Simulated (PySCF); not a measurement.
# From one method to the next for RbGe (quartet), part 3 of 4

PySCF 2.14.0; each run moves one setting of the base script, with the edits that it forces.

## (6) Population analysis

Variant 4 changes step after the SCF: mp2 → analyze.

input.py

```python
from pyscf import gto, scf

mol = gto.M(
    atom='Rb 0 0 0; Ge 0 0 3.22',
    basis='jorge-dzp',
    charge=0,
    spin=3,
    verbose=4,
)
mf = scf.UHF(mol)
mf.kernel()
mf.analyze()
print('orbital energies (hartree):', [e[max(0, n-3):n+3].round(4) for e, n in zip(mf.mo_energy, mol.nelec)])
```

Launch:

```console
$ OMP_NUM_THREADS=1 python input.py
```

Output:

```text
[... 36 set-up lines left out, the same as in an earlier log ...]
init E= -5005.57485255431
[... the frontier-level lines of each cycle are left out ...]

cycle= 1 E= -5013.31470374363  delta_E= -7.74  |g|= 0.743  |ddm|= 1.54
cycle= 2 E= -5013.33483747289  delta_E= -0.0201  |g|= 0.182  |ddm|= 0.337
cycle= 3 E= -5013.33964642267  delta_E= -0.00481  |g|= 0.0707  |ddm|= 0.173
cycle= 4 E= -5013.34113785634  delta_E= -0.00149  |g|= 0.0139  |ddm|= 0.0684
cycle= 5 E= -5013.3420137406  delta_E= -0.000876  |g|= 0.00742  |ddm|= 0.0837
cycle= 6 E= -5013.34240046938  delta_E= -0.000387  |g|= 0.00223  |ddm|= 0.0824
cycle= 7 E= -5013.34242926129  delta_E= -2.88e-05  |g|= 0.000529  |ddm|= 0.0296
cycle= 8 E= -5013.3424303792  delta_E= -1.12e-06  |g|= 0.000249  |ddm|= 0.00501
cycle= 9 E= -5013.34243053997  delta_E= -1.61e-07  |g|= 9.65e-05  |ddm|= 0.00133
cycle= 10 E= -5013.34243058248  delta_E= -4.25e-08  |g|= 3.24e-05  |ddm|= 0.000693
cycle= 11 E= -5013.34243058887  delta_E= -6.39e-09  |g|= 7.62e-06  |ddm|= 0.000338
cycle= 12 E= -5013.34243058917  delta_E= -2.98e-10  |g|= 2.04e-06  |ddm|= 8.02e-05
Extra cycle  E= -5013.34243058917  delta_E= -3.64e-12  |g|= 1.14e-06  |ddm|= 6.77e-06
converged SCF energy = -5013.34243058917  <S^2> = 3.7524856  2S+1 = 4.0012426
**** SCF Summaries ****
Total Energy =                       -5013.342430589171272
Nuclear Repulsion Energy =             194.579446499776395
One-electron Energy =                -7366.812821920995702
Two-electron Energy =                 2158.890944832048262
Two-electron Coulomb Energy =         2334.425776071865585
DFT Exchange-Correlation Energy =     -175.534831239817322
**** MO energy ****
                             alpha | beta                alpha | beta
MO #1   energy= -551.436117760451  | -551.43574263594   occ= 1 | 1
MO #2   energy= -405.101066734179  | -405.096336524379  occ= 1 | 1
MO #3   energy= -75.0469028726966  | -75.0464623423777  occ= 1 | 1
MO #4   energy= -67.9432758511831  | -67.9428793092458  occ= 1 | 1
MO #5   energy= -67.9431155132832  | -67.9428793092455  occ= 1 | 1
MO #6   energy= -67.9431155132831  | -67.9428381754702  occ= 1 | 1
MO #7   energy= -52.0090449541103  | -52.0082698992824  occ= 1 | 1
MO #8   energy= -46.1011681916445  | -46.0971921781455  occ= 1 | 1
MO #9   energy= -46.1011152644138  | -46.0968744461541  occ= 1 | 1
MO #10  energy= -46.1011152644136  | -46.0968744461539  occ= 1 | 1
MO #11  energy= -12.1238932111987  | -12.1230149172403  occ= 1 | 1
MO #12  energy= -9.49978765599839  | -9.499219234993    occ= 1 | 1
MO #13  energy= -9.49978765599783  | -9.49921923499259  occ= 1 | 1
MO #14  energy= -9.49961818120626  | -9.49898569357709  occ= 1 | 1
MO #15  energy= -7.05975469294219  | -7.05157990408429  occ= 1 | 1
MO #16  energy= -5.03407118314887  | -5.02252800932728  occ= 1 | 1
MO #17  energy= -5.03315476202892  | -5.02072678784252  occ= 1 | 1
MO #18  energy= -5.0331547620287   | -5.02072678784229  occ= 1 | 1
MO #19  energy= -4.75166528233576  | -4.75127754607685  occ= 1 | 1
MO #20  energy= -4.75166528233504  | -4.75127754607654  occ= 1 | 1
MO #21  energy= -4.75137146157824  | -4.75098995402153  occ= 1 | 1
MO #22  energy= -4.75137146157764  | -4.75098995402133  occ= 1 | 1
MO #23  energy= -4.75132486288544  | -4.75088557077844  occ= 1 | 1
MO #24  energy= -1.54321395457707  | -1.53937286621059  occ= 1 | 1
MO #25  energy= -1.50004536462779  | -1.49403518119599  occ= 1 | 1
MO #26  energy= -1.49965897830832  | -1.49354794868116  occ= 1 | 1
MO #27  energy= -1.49965897830737  | -1.49354794868026  occ= 1 | 1
MO #28  energy= -1.4986308540561   | -1.49225391666634  occ= 1 | 1
MO #29  energy= -1.49863085405523  | -1.49225391666566  occ= 1 | 1
MO #30  energy= -0.83596825994676  | -0.832461892214432 occ= 1 | 1
MO #31  energy= -0.834765622382235 | -0.8324618922137   occ= 1 | 1
MO #32  energy= -0.83476562238119  | -0.829087099705496 occ= 1 | 1
MO #33  energy= -0.555949799499404 | -0.357601658609125 occ= 1 | 1
MO #34  energy= -0.206939993078289 | -0.0131960146752974 occ= 1 | 0
MO #35  energy= -0.200810611865699 | 0.0172468740724906 occ= 1 | 0
MO #36  energy= -0.200810611865643 | 0.0172468740727622 occ= 1 | 0
MO #37  energy= -0.0127798574794232 | 0.0441380745053207 occ= 0 | 0
MO #38  energy= 0.0203602630014534 | 0.0769703058527521 occ= 0 | 0
MO #39  energy= 0.0203602630014939 | 0.0769703058529698 occ= 0 | 0
MO #40  energy= 0.0395240840971604 | 0.0799556419299724 occ= 0 | 0
MO #41  energy= 0.0749318247343007 | 0.105301564351581  occ= 0 | 0
MO #42  energy= 0.0754747171083895 | 0.1689914609243    occ= 0 | 0
MO #43  energy= 0.0754747171087191 | 0.168991460924543  occ= 0 | 0
MO #44  energy= 0.12286665731775   | 0.181861942628782  occ= 0 | 0
MO #45  energy= 0.457486426509924  | 0.458272799655494  occ= 0 | 0
MO #46  energy= 0.457486426511145  | 0.458272799656594  occ= 0 | 0
MO #47  energy= 0.460595244922143  | 0.466439338827069  occ= 0 | 0
MO #48  energy= 0.460595244922308  | 0.466439338827745  occ= 0 | 0
MO #49  energy= 0.462317819462242  | 0.481726045287071  occ= 0 | 0
MO #50  energy= 0.610111870520622  | 0.667016520083764  occ= 0 | 0
MO #51  energy= 0.769045131593117  | 0.841418125039534  occ= 0 | 0
MO #52  energy= 0.769045131594151  | 0.841418125040143  occ= 0 | 0
MO #53  energy= 0.844596560826802  | 0.898832160700519  occ= 0 | 0
MO #54  energy= 2.19901169275308   | 2.2566810389703    occ= 0 | 0
MO #55  energy= 2.19901169275318   | 2.25712075793314   occ= 0 | 0
MO #56  energy= 2.19948611006311   | 2.25712075793356   occ= 0 | 0
MO #57  energy= 2.20139244861685   | 2.26142833908543   occ= 0 | 0
MO #58  energy= 2.20139244861747   | 2.26142833908626   occ= 0 | 0
MO #59  energy= 10.2626679427339   | 10.2635899259183   occ= 0 | 0
MO #60  energy= 10.2628420835262   | 10.263775560965    occ= 0 | 0
MO #61  energy= 10.2628420835274   | 10.2637755609658   occ= 0 | 0
MO #62  energy= 10.2633535364335   | 10.2643212329085   occ= 0 | 0
MO #63  energy= 10.2633535364345   | 10.2643212329096   occ= 0 | 0
MO #64  energy= 10.2641697896398   | 10.2651935960051   occ= 0 | 0
MO #65  energy= 10.2641697896399   | 10.2651935960054   occ= 0 | 0
MO #66  energy= 19.8103737816087   | 19.8226048726057   occ= 0 | 0
MO #67  energy= 19.8103737816096   | 19.8226048726069   occ= 0 | 0
MO #68  energy= 19.8495609475049   | 19.860919548082    occ= 0 | 0
MO #69  energy= 22.5594126046891   | 22.5600124678866   occ= 0 | 0
MO #70  energy= 22.5594126046897   | 22.5600124678873   occ= 0 | 0
MO #71  energy= 22.5935047664004   | 22.5946398405878   occ= 0 | 0
MO #72  energy= 30.7561381381456   | 30.7629201789239   occ= 0 | 0
MO #73  energy= 66.7680709396616   | 66.7692862584478   occ= 0 | 0
MO #74  energy= 122.960811316811   | 122.965695994589   occ= 0 | 0
MO #75  energy= 122.960811316812   | 122.965695994591   occ= 0 | 0
MO #76  energy= 122.993886910898   | 122.998485082485   occ= 0 | 0
MO #77  energy= 394.383666472087   | 394.386588916691   occ= 0 | 0
MO #78  energy= 1426.38134201665   | 1426.38169170762   occ= 0 | 0
MO #79  energy= 2684.51108425064   | 2684.51177709984   occ= 0 | 0

To work with the spin densities directly, `use mulliken_meta_spin()` only printing them here.

 ** Mulliken spin pop alpha/beta on meta-lowdin orthogonal AOs **
 ** Mulliken Spin Density (per AO)  **
spin_pop of  0 Rb 1s        0.00000
spin_pop of  0 Rb 2s        0.00000
spin_pop of  0 Rb 3s        0.00001
spin_pop of  0 Rb 4s        0.00013
spin_pop of  0 Rb 5s        0.09104
spin_pop of  0 Rb 6s        0.00213
spin_pop of  0 Rb 7s        0.00197
spin_pop of  0 Rb 8s        0.00033
spin_pop of  0 Rb 2px       0.00000
spin_pop of  0 Rb 2py       0.00000
spin_pop of  0 Rb 2pz       0.00000
spin_pop of  0 Rb 3px       0.00000
spin_pop of  0 Rb 3py       0.00000
spin_pop of  0 Rb 3pz       0.00001
spin_pop of  0 Rb 4px       0.00000
spin_pop of  0 Rb 4py       0.00000
spin_pop of  0 Rb 4pz      -0.00022
spin_pop of  0 Rb 5px       0.02064
spin_pop of  0 Rb 5py       0.02064
spin_pop of  0 Rb 5pz       0.00005
spin_pop of  0 Rb 6px       0.00017
spin_pop of  0 Rb 6py       0.00017
spin_pop of  0 Rb 6pz       0.00075
spin_pop of  0 Rb 7px       0.00046
spin_pop of  0 Rb 7py       0.00046
spin_pop of  0 Rb 7pz       0.00144
spin_pop of  0 Rb 3dxy      0.00000
spin_pop of  0 Rb 3dyz      0.00000
spin_pop of  0 Rb 3dz^2     0.00000
spin_pop of  0 Rb 3dxz      0.00000
spin_pop of  0 Rb 3dx2-y2    0.00000
spin_pop of  0 Rb 4dxy     -0.00000
spin_pop of  0 Rb 4dyz      0.00103
spin_pop of  0 Rb 4dz^2     0.00304
spin_pop of  0 Rb 4dxz      0.00103
spin_pop of  0 Rb 4dx2-y2   -0.00000
spin_pop of  1 Ge 1s       -0.00000
spin_pop of  1 Ge 2s       -0.00000
spin_pop of  1 Ge 3s        0.00002
spin_pop of  1 Ge 4s        0.01772
spin_pop of  1 Ge 5s        0.00344
spin_pop of  1 Ge 6s        0.00008
spin_pop of  1 Ge 7s        0.00049
spin_pop of  1 Ge 8s        0.00027
spin_pop of  1 Ge 2px       0.00000
spin_pop of  1 Ge 2py       0.00000
spin_pop of  1 Ge 2pz       0.00000
spin_pop of  1 Ge 3px       0.00003
spin_pop of  1 Ge 3py       0.00003
spin_pop of  1 Ge 3pz       0.00003
spin_pop of  1 Ge 4px       0.96559
spin_pop of  1 Ge 4py       0.96559
spin_pop of  1 Ge 4pz       0.86870
spin_pop of  1 Ge 5px       0.01066
spin_pop of  1 Ge 5py       0.01066
spin_pop of  1 Ge 5pz       0.00761
spin_pop of  1 Ge 6px       0.00008
spin_pop of  1 Ge 6py       0.00008
spin_pop of  1 Ge 6pz       0.00006
spin_pop of  1 Ge 7px       0.00134
spin_pop of  1 Ge 7py       0.00134
spin_pop of  1 Ge 7pz       0.00091
spin_pop of  1 Ge 3dxy      0.00006
spin_pop of  1 Ge 3dyz      0.00005
spin_pop of  1 Ge 3dz^2     0.00005
spin_pop of  1 Ge 3dxz      0.00005
spin_pop of  1 Ge 3dx2-y2    0.00006
spin_pop of  1 Ge 4dxy     -0.00006
spin_pop of  1 Ge 4dyz     -0.00005
spin_pop of  1 Ge 4dz^2    -0.00005
spin_pop of  1 Ge 4dxz     -0.00005
spin_pop of  1 Ge 4dx2-y2   -0.00006
spin_pop of  1 Ge 4f-3      0.00000
spin_pop of  1 Ge 4f-2     -0.00000
spin_pop of  1 Ge 4f-1     -0.00000
spin_pop of  1 Ge 4f+0     -0.00000
spin_pop of  1 Ge 4f+1     -0.00000
spin_pop of  1 Ge 4f+2     -0.00000
spin_pop of  1 Ge 4f+3      0.00000
 ** Mulliken Spin Density (per atom)  **
spin density of  0 Rb =      0.14526
spin density of  1 Ge =      2.85474
 ** Mulliken pop alpha/beta on meta-lowdin orthogonal AOs **
 ** Mulliken pop       alpha | beta **
pop of  0 Rb 1s        0.99906 | 0.99906
pop of  0 Rb 2s        0.99904 | 0.99904
pop of  0 Rb 3s        0.99827 | 0.99826
pop of  0 Rb 4s        0.99952 | 0.99940
pop of  0 Rb 5s        0.13709 | 0.04605
pop of  0 Rb 6s        0.00271 | 0.00059
pop of  0 Rb 7s        0.00233 | 0.00036
pop of  0 Rb 8s        0.00336 | 0.00303
pop of  0 Rb 2px       0.99992 | 0.99992
pop of  0 Rb 2py       0.99992 | 0.99992
pop of  0 Rb 2pz       0.99992 | 0.99992
pop of  0 Rb 3px       0.99996 | 0.99996
pop of  0 Rb 3py       0.99996 | 0.99996
pop of  0 Rb 3pz       0.99995 | 0.99994
pop of  0 Rb 4px       0.99981 | 0.99980
pop of  0 Rb 4py       0.99981 | 0.99980
pop of  0 Rb 4pz       0.99935 | 0.99957
pop of  0 Rb 5px       0.02064 | 0.00000
pop of  0 Rb 5py       0.02064 | 0.00000
pop of  0 Rb 5pz       0.00151 | 0.00145
pop of  0 Rb 6px       0.00030 | 0.00014
pop of  0 Rb 6py       0.00030 | 0.00014
pop of  0 Rb 6pz       0.00089 | 0.00014
pop of  0 Rb 7px       0.00051 | 0.00005
pop of  0 Rb 7py       0.00051 | 0.00005
pop of  0 Rb 7pz       0.00150 | 0.00006
pop of  0 Rb 3dxy      1.00000 | 1.00000
pop of  0 Rb 3dyz      1.00000 | 1.00000
pop of  0 Rb 3dz^2     1.00000 | 1.00000
pop of  0 Rb 3dxz      1.00000 | 1.00000
pop of  0 Rb 3dx2-y2    1.00000 | 1.00000
pop of  0 Rb 4dxy      0.00000 | 0.00000
pop of  0 Rb 4dyz      0.00116 | 0.00013
pop of  0 Rb 4dz^2     0.00405 | 0.00101
pop of  0 Rb 4dxz      0.00116 | 0.00013
pop of  0 Rb 4dx2-y2    0.00000 | 0.00000
pop of  1 Ge 1s        0.99943 | 0.99943
pop of  1 Ge 2s        0.99947 | 0.99947
pop of  1 Ge 3s        0.99943 | 0.99941
pop of  1 Ge 4s        0.95325 | 0.93552
pop of  1 Ge 5s        0.00593 | 0.00249
pop of  1 Ge 6s        0.00032 | 0.00024
pop of  1 Ge 7s        0.00107 | 0.00058
pop of  1 Ge 8s        0.00163 | 0.00136
pop of  1 Ge 2px       0.99991 | 0.99991
pop of  1 Ge 2py       0.99991 | 0.99991
pop of  1 Ge 2pz       0.99991 | 0.99991
pop of  1 Ge 3px       0.99990 | 0.99987
pop of  1 Ge 3py       0.99990 | 0.99987
pop of  1 Ge 3pz       0.99990 | 0.99987
pop of  1 Ge 4px       0.96563 | 0.00004
pop of  1 Ge 4py       0.96563 | 0.00004
pop of  1 Ge 4pz       0.88230 | 0.01360
pop of  1 Ge 5px       0.01072 | 0.00006
pop of  1 Ge 5py       0.01072 | 0.00006
pop of  1 Ge 5pz       0.00772 | 0.00011
pop of  1 Ge 6px       0.00010 | 0.00002
pop of  1 Ge 6py       0.00010 | 0.00002
pop of  1 Ge 6pz       0.00008 | 0.00002
pop of  1 Ge 7px       0.00145 | 0.00011
pop of  1 Ge 7py       0.00145 | 0.00011
pop of  1 Ge 7pz       0.00103 | 0.00012
pop of  1 Ge 3dxy      1.00000 | 0.99994
pop of  1 Ge 3dyz      0.99999 | 0.99994
pop of  1 Ge 3dz^2     0.99998 | 0.99993
pop of  1 Ge 3dxz      0.99999 | 0.99994
pop of  1 Ge 3dx2-y2    1.00000 | 0.99994
pop of  1 Ge 4dxy      0.00000 | 0.00006
pop of  1 Ge 4dyz      0.00000 | 0.00005
pop of  1 Ge 4dz^2     0.00001 | 0.00006
pop of  1 Ge 4dxz      0.00000 | 0.00005
pop of  1 Ge 4dx2-y2    0.00000 | 0.00006
pop of  1 Ge 4f-3      0.00000 | 0.00000
pop of  1 Ge 4f-2      0.00000 | 0.00000
pop of  1 Ge 4f-1      0.00000 | 0.00000
pop of  1 Ge 4f+0      0.00000 | 0.00000
pop of  1 Ge 4f+1      0.00000 | 0.00000
pop of  1 Ge 4f+2      0.00000 | 0.00000
pop of  1 Ge 4f+3      0.00000 | 0.00000
In total            36.00000 | 33.00000
 ** Mulliken atomic charges   ( Nelec_alpha | Nelec_beta ) **
charge of  0Rb =      0.75900  (    18.19313     18.04787 )
charge of  1Ge =     -0.75900  (    17.80687     14.95213 )
Dipole moment(X, Y, Z, Debye): -0.00000,  0.00000, -11.63751
orbital energies (hartree): [array([-0.2069, -0.2008, -0.2008, -0.0128,  0.0204,  0.0204]), array([-0.8325, -0.8291, -0.3576, -0.0132,  0.0172,  0.0172])]
```

Wall time 1.4 s (1 thread of Intel Xeon 6975P-C, shared host).

Result: E(SCF) = -5013.342431 Eh (no change), 12 cycles, ⟨S²⟩ = 3.752, μ = 11.64 D.

(Part 3 of 4 ends here.)
